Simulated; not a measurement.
# Bi2Te2Se slab: levels of theory

Aim: for Bi2Te2Se slab, compare levels of theory; the runs are single point and relaxing the atoms.

Program: an electronic-structure code. Level of theory: DFT PBE, spin-orbit coupling, plane waves, PAW, and further levels as typed in the inputs. These are calculated values, not measurements.

1 further run of the same task is left out (it didn't finish).

## 1. The structure to begin with

It takes space group P-3m1 (No. 164, trigonal). Conventional cell: a = 4.303 Å, b = 4.303 Å, c = 22.360 Å, α = 90.00°, β = 90.00°, γ = 120.00°. Te (site symmetry 3m) has 3 Bi at 3.02 Å as nearest neighbours. Bi (site symmetry 3m) is surrounded by 3 Te at 3.02 Å and 3 Se at 3.17 Å. Se (site symmetry -3m) has 6 Bi at 3.17 Å as nearest neighbours.

Coordinates:

```
CELL_PARAMETERS angstrom
4.30300 0.00000 0.00000
-2.15150 3.72651 0.00000
0.00000 0.00000 22.36000
ATOMIC_POSITIONS crystal
Te 0.00000 0.00000 0.33542
Bi 0.33333 0.66667 0.41190
Se 0.66667 0.33333 0.50000
Bi 0.00000 0.00000 0.58810
Te 0.33333 0.66667 0.66458
```

## 2. Single point: Bi2Te2Se slab

A dipole layer in the vacuum cancels the field that periodic copies would set up if the slab's two faces differ.

The input, input.yaml:

```yaml
crystal:
  lattice:
    - [4.303, 0.0, 0.0]
    - [-2.1515, 3.7265073125, 0.0]
    - [0.0, 0.0, 22.36]
  atoms:
    - { symbol: Te, position: [0.0, 0.0, 0.3354203936] }
    - { symbol: Bi, position: [0.3333333333, 0.6666666667, 0.4118962433] }
    - { symbol: Se, position: [0.6666666667, 0.3333333333, 0.5] }
    - { symbol: Bi, position: [0.0, 0.0, 0.5881037567] }
    - { symbol: Te, position: [0.3333333333, 0.6666666667, 0.6645796064] }
scf:
  occupations: { method: gaussian, width: 0.02 }
output:
  write_density: true
  write_potential: true
  elf: true
  volumetric_format: npy
kpoints:
  mp_grid: { grid: [12, 12, 1] }
efield:
  axis: 3
  dipole_correction: true
hamiltonian:
  xc: pbe
  pseudopotentials: { kind: paw_fr }
magnetization:
  noncollinear: true
  spin_orbit: true
```

Started as:

```
$ dft run input.yaml --threads 2 --pin off --max-ram 6144MiB --backend cpu --events-out ev --progress --plain --runs-dir out
```

The log of the run:

```text
Warning: RAYON_NUM_THREADS=2 ignored (pool sized by the plan → 2); use --threads N
Engine: dft, x86_64-unknown-linux-gnu
Pseudopotentials: kind: paw_fr
Pseudopotential: Te, paw_fr, valence charge 16, recommended cutoff 420 eV (normal), Te.paw#standard-fr
Pseudopotential: Bi, paw_fr, valence charge 15, recommended cutoff 420 eV (normal), Bi.paw#standard-fr
Pseudopotential: Se, paw_fr, valence charge 16, recommended cutoff 420 eV (normal), Se.paw#standard-fr
Functional definition: PBE
  parameter kappa = 0.804
  parameter beta = 0.06672455060314922
  exchange = pbe_x(kappa = kappa, mu = beta*pi^2/3)
  correlation = pbe_c(beta = beta)
non-collinear run that drives no moment, with spin-orbit: no starting moment large enough to seed its density (crystal.atoms[].spin), no starting occupations that ask for one, no magnetisation constraint and no magnetic field, so the semilocal B_xc is pinned to zero
Crystal: 5 atoms, lattice volume = 358.546 Å³
Basis set: ecut = 420 eV, 6933 PW (Γ)
Bands: 94, of which v1, the nominal top of the filled ones, is band 78 counted from 1 (77 counted from 0)
Symmetry: 6 space group operations + 6 with time reversal
k-points: 19 of 144 (time reversal used)
Projection manifold: j_resolved (fully-relativistic pseudo-atomic orbitals)
Non-local potential: Te, projectors of the file, l = 0: 2, l = 1: 4, l = 2: 4, l = 3: 4
Non-local potential: Bi, projectors of the file, l = 0: 2, l = 1: 4, l = 2: 4, l = 3: 4
Non-local potential: Se, projectors of the file, l = 0: 2, l = 1: 4, l = 2: 6, l = 3: 2
PAW form: soft (Blöchl's): semilocal exchange-correlation on the pseudo side does not see the compensation charge
PAW one-centre angular grid: Te, 590 points (default); XC on 64 Gauss nodes
PAW one-centre angular grid: Bi, 590 points (default); XC on 96 Gauss nodes
PAW one-centre angular grid: Se, 590 points (default); XC on 96 Gauss nodes
Initial density: superposition of atomic densities (neutral atoms: chi_scale 0, normalization atom)
Initial wavefunctions: pseudopotential atomic-orbital guess
Functional: x = pbe(κ = 0.804, μ = 0.2195149727645171), c = pbe(β = 0.06672455060314922)
iter 1 solved again at ethr=2.49e-3 eV; its pass at ethr=3.10e-3 eV (dr2=1.94e0 eV) is discarded
SCF iter   1: F=—  HF=-44312.929004 eV  |F-HF|=—  |Δ(HF+E_count)|=         —  Δρ=1.52e-2  dr2=1.91e0  dr2_m=0.00e0 (ungated)  ethr=2.49e-3  |M|=0.00e0 ∫|m|=0.00e0 μB  |m|>n=0.0e0 m-floor=0.0e0 τ_xc=0.0e0  β_m=0.30  p=0.000 e·Å  D=8.95e-14 V/Å  ΔV_dip=-0.00 eV  dr2_dipole=4.66e-11  V_vac-E_F(+/−)=5.46/5.46 eV  ⟨swp⟩=5.0  Hψ=10522  notcnv=0
efield: sawtooth ramp at fractional position 0.9500 (placed from the atoms, in the widest stretch of the axis that holds none; the zero of the levels goes with the place), width 0.1000; the density the first Hamiltonian is built on has a dipole p = 0.000 e·Å; the dipole correction subtracts the counter field D = 8.95e-14 V/Å, which shifts the + side's vacuum level by -0.00 eV against the − side's; the planar-averaged density in the ramp window peaks in size at 2.3e-6 e/Å³
preconditioner: auto → Resta (q_TF=auto, 2.116 Å⁻¹)  ε∞=2.4  [insulator: Δε(μ)=0.445 eV  Ē_g=8.664 eV  σ=0.020 eV  W_gap=1.00  n_scr=68 (ndim 8)  ℏωp=10.4 eV  f_vac=0.518  D(μ)=0.00/eV (n_scr^D=0)  ε∞_Penn≈2.4  vacuum switching on, ρ_ref=5.4e-3 e/Å³]
spin=Noncollinear: Resta preconditioning applied to the charge; magnetization (m_x, m_y, m_z) channels mix plain (no charge-response kernel on spin).
SCF iter   2: F=—  HF=-44312.555514 eV  |F-HF|=—  |Δ(HF+E_count)|=   3.73e-1  Δρ=8.55e-3  dr2=4.61e-1  dr2_m=0.00e0 (ungated)  ethr=2.45e-3  |M|=0.00e0 ∫|m|=0.00e0 μB  |m|>n=0.0e0 m-floor=0.0e0 τ_xc=0.0e0  β_m=0.42  p=-0.000 e·Å  D=-1.00e-6 V/Å  ΔV_dip=0.00 eV  dr2_dipole=5.94e-12  V_vac-E_F(+/−)=5.32/5.32 eV  ⟨swp⟩=2.5  Hψ=2129  notcnv=0  defer=36
SCF iter   3: F=—  HF=-44312.493677 eV  |F-HF|=—  |Δ(HF+E_count)|=   6.18e-2  Δρ=3.82e-3  dr2=1.85e-1  dr2_m=0.00e0 (ungated)  ethr=5.91e-4  |M|=0.00e0 ∫|m|=0.00e0 μB  |m|>n=0.0e0 m-floor=0.0e0 τ_xc=0.0e0  β_m=0.40  p=0.000 e·Å  D=5.46e-7 V/Å  ΔV_dip=-0.00 eV  dr2_dipole=6.75e-9  V_vac-E_F(+/−)=5.35/5.35 eV  ⟨swp⟩=3.0  Hψ=2523  notcnv=0  defer=146
SCF iter   4: F=—  HF=-44312.482243 eV  |F-HF|=—  |Δ(HF+E_count)|=   1.14e-2  Δρ=2.61e-3  dr2=2.42e-2  dr2_m=0.00e0 (ungated)  ethr=2.37e-4  |M|=0.00e0 ∫|m|=0.00e0 μB  |m|>n=0.0e0 m-floor=0.0e0 τ_xc=0.0e0  β_m=0.55  p=-0.000 e·Å  D=-9.96e-6 V/Å  ΔV_dip=0.00 eV  dr2_dipole=3.26e-8  V_vac-E_F(+/−)=5.18/5.18 eV  ⟨swp⟩=2.7  Hψ=2032  notcnv=0  defer=198
SCF iter   5: F=—  HF=-44312.484788 eV  |F-HF|=—  |Δ(HF+E_count)|=   2.54e-3  Δρ=6.78e-4  dr2=1.88e-3  dr2_m=0.00e0 (ungated)  ethr=3.10e-5  |M|=0.00e0 ∫|m|=0.00e0 μB  |m|>n=0.0e0 m-floor=0.0e0 τ_xc=0.0e0  β_m=0.58  p=0.000 e·Å  D=6.46e-5 V/Å  ΔV_dip=-0.00 eV  dr2_dipole=1.79e-6  V_vac-E_F(+/−)=5.12/5.12 eV  ⟨swp⟩=2.0  Hψ=2037  notcnv=0  defer=198
SCF iter   6: F=—  HF=-44312.485316 eV  |F-HF|=—  |Δ(HF+E_count)|=   5.28e-4  Δρ=1.59e-4  dr2=1.50e-4  dr2_m=0.00e0 (ungated)  ethr=2.41e-6  |M|=0.00e0 ∫|m|=0.00e0 μB  |m|>n=0.0e0 m-floor=0.0e0 τ_xc=0.0e0  β_m=0.73  p=-0.001 e·Å  D=-3.09e-4 V/Å  ΔV_dip=0.01 eV  dr2_dipole=4.63e-5  V_vac-E_F(+/−)=5.10/5.09 eV  ⟨swp⟩=2.0  Hψ=2102  notcnv=0  defer=198
SCF iter   7: F=—  HF=-44312.485599 eV  |F-HF|=—  |Δ(HF+E_count)|=   2.83e-4  Δρ=1.77e-4  dr2=2.85e-3  dr2_m=0.00e0 (ungated)  ethr=1.92e-7  |M|=0.00e0 ∫|m|=0.00e0 μB  |m|>n=0.0e0 m-floor=0.0e0 τ_xc=0.0e0  β_m=0.73  p=0.004 e·Å  D=1.91e-3 V/Å  ΔV_dip=-0.04 eV  dr2_dipole=1.75e-3  V_vac-E_F(+/−)=5.07/5.12 eV  ⟨swp⟩=2.5  Hψ=2531  notcnv=0  defer=198
SCF iter   8: F=—  HF=-44312.485400 eV  |F-HF|=—  |Δ(HF+E_count)|=   1.99e-4  Δρ=2.56e-5  dr2=3.97e-6  dr2_m=0.00e0 (ungated)  ethr=1.92e-7  |M|=0.00e0 ∫|m|=0.00e0 μB  |m|>n=0.0e0 m-floor=0.0e0 τ_xc=0.0e0  β_m=0.79  p=0.000 e·Å  D=2.69e-5 V/Å  ΔV_dip=-0.00 eV  dr2_dipole=3.31e-7  V_vac-E_F(+/−)=5.09/5.10 eV  ⟨swp⟩=2.0  Hψ=1926  notcnv=0  defer=198
SCF iter   9: F=—  HF=-44312.485211 eV  |F-HF|=—  |Δ(HF+E_count)|=   1.88e-4  Δρ=8.17e-6  dr2=3.19e-7  dr2_m=0.00e0 (ungated)  ethr=5.09e-9  |M|=0.00e0 ∫|m|=0.00e0 μB  |m|>n=0.0e0 m-floor=0.0e0 τ_xc=0.0e0  β_m=0.78  p=0.000 e·Å  D=6.59e-7 V/Å  ΔV_dip=-0.00 eV  dr2_dipole=5.61e-11  V_vac-E_F(+/−)=5.09/5.09 eV  ⟨swp⟩=2.3  Hψ=3188  notcnv=0  defer=198
SCF iter  10: F=-44312.485212 eV  HF=-44312.485212 eV  |F-HF|=2.57e-9  |Δ(HF+E_count)|=   2.57e-7  Δρ=2.53e-6  dr2=3.33e-8  dr2_m=0.00e0 (ungated)  ethr=1.28e-10  |M|=0.00e0 ∫|m|=0.00e0 μB  |m|>n=0.0e0 m-floor=0.0e0 τ_xc=0.0e0  p=0.000 e·Å  D=2.21e-6 V/Å  ΔV_dip=-0.00 eV  dr2_dipole=3.38e-10  V_vac-E_F(+/−)=5.09/5.09 eV  ⟨swp⟩=13.5  Hψ=7958  notcnv=0
SCF 1 converged in 10 iterations: F = -44312.485212 eV  dr2 = 3.33e-8
WARN: The output density's exchange-correlation potential varies sharply where the density is thin. Do not read a vacuum level from v_tot or v_xc, or from such a field of the output density. On a cell that repeats whose density bears no net charge and no dipole along the vacuum's axis use v_es (v_loc + v_h of the components); under efield.dipole_correction with no amplitude use v_es + v_field, which holds any external_charges[].barrier, or the levels of the report's work_function block, which leave it out; under a non-zero efield.amplitude the vacuum is tilted and has no level; on a cell that repeats and bears such a dipole with no correction it is tilted too, and efield.dipole_correction with no amplitude gives each side of its ramp a level where efield: is served; in a cell that repeats whose density bears a net charge (total_charge, or a fill off its count) it is curved and has none; of a slab under crystal.periodic whose density bears no net charge use v_es, which has a level on each side, short of where the two are joined; of another it falls or rises all the way out and has none; of a slab beside external_charges read slab_vacuum_level instead, which it has where they leave it neutral. The grid or the basis barely resolves most such structure, and the values can differ between equally converged runs; as a rule a tighter scf.convergence.dr2_threshold does not remove it. Where the density itself ripples (under the LDA too) a higher basis.ecutwfc lessens it. The files hold the spikes' plane waves up to the density's cutoff. Files: v_tot_of_output_density and the like, and their columns of v_z.tsv (output.write_potential); v_xc_of_output_density and the like, and their columns of v_comp_z.tsv (output.write_potential_components). Measured: with its Gaussian average of σ = 0.25 Å subtracted twice, the exchange-correlation potential is over 0.1 eV at 2088 of the grid points where the equally averaged density (valence and model cores) is under 1e-3 e/Å³, and 2.43 eV at the most among them, at an averaged density of 5.1e-4 e/Å³. The input density's (outcome.potential() and, of a run that writes arrays, v_tot and v_xc) is over 0.1 eV, so measured, at 2095 points of its own thin density, 2.43 eV at the most. See output.write_potential in the manual, Limitations
SCF converged after 10 iterations
Magnetization: |M| = 0.0000 μB,  M = (+0.0000, +0.0000, +0.0000) μB
Absolute magnetization: 0.0000 μB (∫|m|)
  site 0: m = (+0.0000, +0.0000, +0.0000) μB, |m| = 0.0000 μB  (R = 1.24 Å)
  site 1: m = (+0.0000, +0.0000, +0.0000) μB, |m| = 0.0000 μB  (R = 1.24 Å)
  site 2: m = (+0.0000, +0.0000, +0.0000) μB, |m| = 0.0000 μB  (R = 1.31 Å)
  site 3: m = (+0.0000, +0.0000, +0.0000) μB, |m| = 0.0000 μB  (R = 1.24 Å)
  site 4: m = (+0.0000, +0.0000, +0.0000) μB, |m| = 0.0000 μB  (R = 1.24 Å)
Free energy (F): -44312.485212 eV
Harris-Foulkes:  -44312.485212 eV  (|F-HF|=2.57e-9)
Internal energy: -44312.485212 eV  (E = F + TS)
E sigma→0 (E₀):  -44312.485212 eV
Fermi energy:    1.111309 eV
Dipole field:    D = -0.000016 V/Å  (p = -0.000032 e·Å, saw-weighted, corrected)
Work function:   Φ+ = 5.0945 eV   Φ− = 5.0941 eV
Levels:          The Fermi level and band energies are counted from a zero that moves with the ramp; work functions are not
--- Per-component energies (eV) ---
  E_band       = -1697.820698
  E_kinetic    = 1084.223954
  E_local      = -51518.055523  (includes V_loc(G=0)·N_el)
  E_nonlocal   = -90.751781
  E_hartree    = 25268.815707
  E_xc         = -656.940245
  E_vxc        = -595.804521  (∫ρ·V_xc dr)
  E_paw        = -32652.881195  (= ΣΔE_a)
  E_vpaw       = -1115.061941  (= ΣTr[D̂ρ^β])
  E_aug_tail   = -0.001694  (compensation charges beyond the density's cutoff)
  E_efield     = 0.000000  (sawtooth field / dipole correction)
  E_vefield    = 0.000000  (∫n·V_field dr)
  E_ewald      = 14253.105564
  E_smearing   = -0.000000  (= −TS)
  E_closure    = 0.000000  (closes the sum)
  Σ components = -44312.485212   (vs F -44312.485212, Δ=0.00e0)
--- Band table (eV; the first three rows and the last of 19) ---
  k-point 0: bands = ["-46.1428", "-46.1428", "-46.1151", "-46.1151", "-45.2508", "-45.2508", "-45.2391", "-45.2391", "-45.2149", "-45.2149", "-36.0076", "-36.0076", "-36.0075", "-36.0075", "-35.9898", "-35.9898", "-35.9897", "-35.9897", "-34.5470", "-34.5470", "-34.5469", "-34.5469", "-34.5324", "-34.5324", "-34.5324", "-34.5324", "-34.5232", "-34.5232", "-34.5231", "-34.5231", "-23.1337", "-23.1337", "-23.1335", "-23.1335", "-23.1228", "-23.1228", "-23.1217", "-23.1217", "-20.1557", "-20.1557", "-20.1545", "-20.1545", "-20.1396", "-20.1396", "-20.1384", "-20.1384", "-20.1363", "-20.1363", "-20.1341", "-20.1341", "-12.0131", "-12.0131", "-11.2878", "-11.2878", "-10.3106", "-10.3106", "-7.4780", "-7.4780", "-6.7709", "-6.7709", "-1.2786", "-1.2786", "-0.8513", "-0.8513", "-0.2123", "-0.2123", "0.1043", "0.1043", "0.1145", "0.1145", "0.3501", "0.3501", "0.5202", "0.5202", "0.6553", "0.6553", "0.7367", "0.7367", "1.2467", "1.2467", "2.3063", "2.3063", "2.6982", "2.6982", "3.3846", "3.3846", "3.9419", "3.9419", "4.2261", "4.2261", "5.6545", "5.6545", "5.7902", "5.7902"]
  k-point 1: bands = ["-46.1428", "-46.1428", "-46.1151", "-46.1151", "-45.2508", "-45.2508", "-45.2391", "-45.2391", "-45.2149", "-45.2149", "-36.0075", "-36.0075", "-36.0075", "-36.0075", "-35.9898", "-35.9898", "-35.9897", "-35.9897", "-34.5469", "-34.5469", "-34.5469", "-34.5469", "-34.5324", "-34.5324", "-34.5324", "-34.5324", "-34.5232", "-34.5231", "-34.5231", "-34.5231", "-23.1335", "-23.1335", "-23.1333", "-23.1333", "-23.1228", "-23.1228", "-23.1217", "-23.1217", "-20.1553", "-20.1553", "-20.1540", "-20.1540", "-20.1400", "-20.1400", "-20.1390", "-20.1390", "-20.1359", "-20.1359", "-20.1339", "-20.1339", "-11.9572", "-11.9572", "-11.2277", "-11.2277", "-10.2790", "-10.2790", "-7.4974", "-7.4974", "-6.8503", "-6.8503", "-1.3732", "-1.3732", "-1.1752", "-1.1751", "-0.3908", "-0.3908", "-0.2937", "-0.2937", "-0.1018", "-0.1018", "0.2210", "0.2210", "0.3978", "0.3978", "0.6870", "0.6870", "0.9733", "0.9733", "1.6533", "1.6534", "2.2531", "2.2531", "3.0199", "3.0199", "3.4343", "3.4343", "4.1023", "4.1023", "4.2676", "4.2676", "5.7569", "5.7569", "5.8569", "5.8569"]
  k-point 2: bands = ["-46.1428", "-46.1428", "-46.1151", "-46.1151", "-45.2508", "-45.2508", "-45.2391", "-45.2391", "-45.2149", "-45.2149", "-36.0074", "-36.0074", "-36.0074", "-36.0074", "-35.9898", "-35.9897", "-35.9897", "-35.9897", "-34.5468", "-34.5468", "-34.5467", "-34.5467", "-34.5324", "-34.5324", "-34.5324", "-34.5324", "-34.5231", "-34.5231", "-34.5230", "-34.5230", "-23.1329", "-23.1329", "-23.1327", "-23.1327", "-23.1230", "-23.1229", "-23.1219", "-23.1218", "-20.1545", "-20.1544", "-20.1530", "-20.1529", "-20.1410", "-20.1410", "-20.1404", "-20.1403", "-20.1350", "-20.1349", "-20.1331", "-20.1331", "-11.7932", "-11.7932", "-11.0505", "-11.0505", "-10.1909", "-10.1909", "-7.5735", "-7.5735", "-7.0833", "-7.0833", "-1.9284", "-1.9283", "-1.5054", "-1.5054", "-1.0894", "-1.0894", "-0.5658", "-0.5658", "-0.5019", "-0.5019", "-0.0513", "-0.0513", "0.4002", "0.4002", "0.6420", "0.6420", "0.9170", "0.9170", "1.9607", "1.9607", "2.5919", "2.5919", "3.3856", "3.3856", "3.8240", "3.8240", "4.2950", "4.2950", "4.5420", "4.5420", "5.9833", "5.9833", "6.0239", "6.0239"]
  k-point 18: bands = ["-46.1427", "-46.1427", "-46.1151", "-46.1151", "-45.2508", "-45.2508", "-45.2391", "-45.2391", "-45.2148", "-45.2148", "-36.0070", "-36.0070", "-36.0069", "-36.0069", "-35.9896", "-35.9896", "-35.9896", "-35.9896", "-34.5461", "-34.5460", "-34.5459", "-34.5458", "-34.5326", "-34.5325", "-34.5324", "-34.5324", "-34.5227", "-34.5227", "-34.5227", "-34.5227", "-23.1316", "-23.1315", "-23.1285", "-23.1283", "-23.1240", "-23.1239", "-23.1225", "-23.1223", "-20.1516", "-20.1515", "-20.1501", "-20.1500", "-20.1456", "-20.1455", "-20.1428", "-20.1428", "-20.1304", "-20.1302", "-20.1301", "-20.1300", "-10.5609", "-10.5609", "-9.2292", "-9.2291", "-9.2001", "-9.2000", "-9.1848", "-9.1847", "-9.1528", "-9.1528", "-3.2621", "-3.2621", "-2.7322", "-2.7322", "-2.4972", "-2.4972", "-2.3077", "-2.3077", "-1.5704", "-1.5704", "-1.1275", "-1.1275", "-0.2926", "-0.2926", "0.4639", "0.4639", "0.5179", "0.5179", "2.5840", "2.5840", "3.3822", "3.3823", "4.1374", "4.1374", "4.6358", "4.6358", "5.2745", "5.2745", "5.5196", "5.5196", "7.5521", "7.5521", "7.6821", "7.6821"]
```

Run time: 74 s. Hardware: 2 threads of Intel Xeon 6975P-C (Granite Rapids), shared host; peak memory 2.5 GiB.

Density in a lattice plane of the grid's cell (edges 4.30 and 22.36 Å, at 0.000 of the third edge), which holds Te and Bi.

Values in e/Å³, 12 rows by 6 columns:
```
 0.00  0.00  0.00  0.00  0.00  0.00
 0.00  0.00  0.00  0.00  0.00  0.00
 0.00  0.00  0.01  0.01  0.01  0.00
 0.06  0.08  0.18  0.28  0.18  0.08
 7.78  2.45  0.15  0.05  0.15  2.45
 0.04  0.05  0.15  0.26  0.15  0.05
 0.07  0.08  0.15  0.26  0.15  0.08
16.81  2.18  0.19  0.05  0.19  2.18
 0.04  0.02  0.01  0.00  0.01  0.02
 0.00  0.00  0.00  0.00  0.00  0.00
 0.00  0.00  0.00  0.00  0.00  0.00
 0.00  0.00  0.00  0.00  0.00  0.00
```
Columns run along the first of these edges and rows up along the second, over one cell in 6 and 12 even steps from the bottom left corner. Atoms in the plane (fractional): Te at (1.00, 0.34), Bi at (1.00, 0.59).

ELF in the same plane.

Values, 12 rows by 6 columns:
```
0.00 0.00 0.00 0.00 0.00 0.00
0.00 0.00 0.00 0.00 0.00 0.00
0.01 0.02 0.14 0.29 0.14 0.02
0.10 0.21 0.61 0.63 0.61 0.21
0.32 0.40 0.27 0.08 0.27 0.40
0.04 0.10 0.56 0.72 0.56 0.10
0.27 0.19 0.27 0.36 0.27 0.18
0.04 0.37 0.60 0.09 0.60 0.37
0.68 0.56 0.15 0.01 0.15 0.56
0.01 0.00 0.00 0.00 0.00 0.00
0.00 0.00 0.00 0.00 0.00 0.00
0.00 0.00 0.00 0.00 0.00 0.00
```
Columns run along the first of these edges and rows up along the second, over one cell in 6 and 12 even steps from the bottom left corner. Atoms in the plane (fractional): Te at (1.00, 0.34), Bi at (1.00, 0.59).

Both are smooth fields of the valence electrons: close to the nuclei they are not physical.

Outside the cores ELF peaks at 0.81 beside Te, off the lines to its neighbours, 1.5 Å from Te; 0.80 in the shell around Se, 0.8 Å from Se; 0.65 on the Te–Bi line, 1.3 Å from Te.

(Part 1 of 2 ends here.)
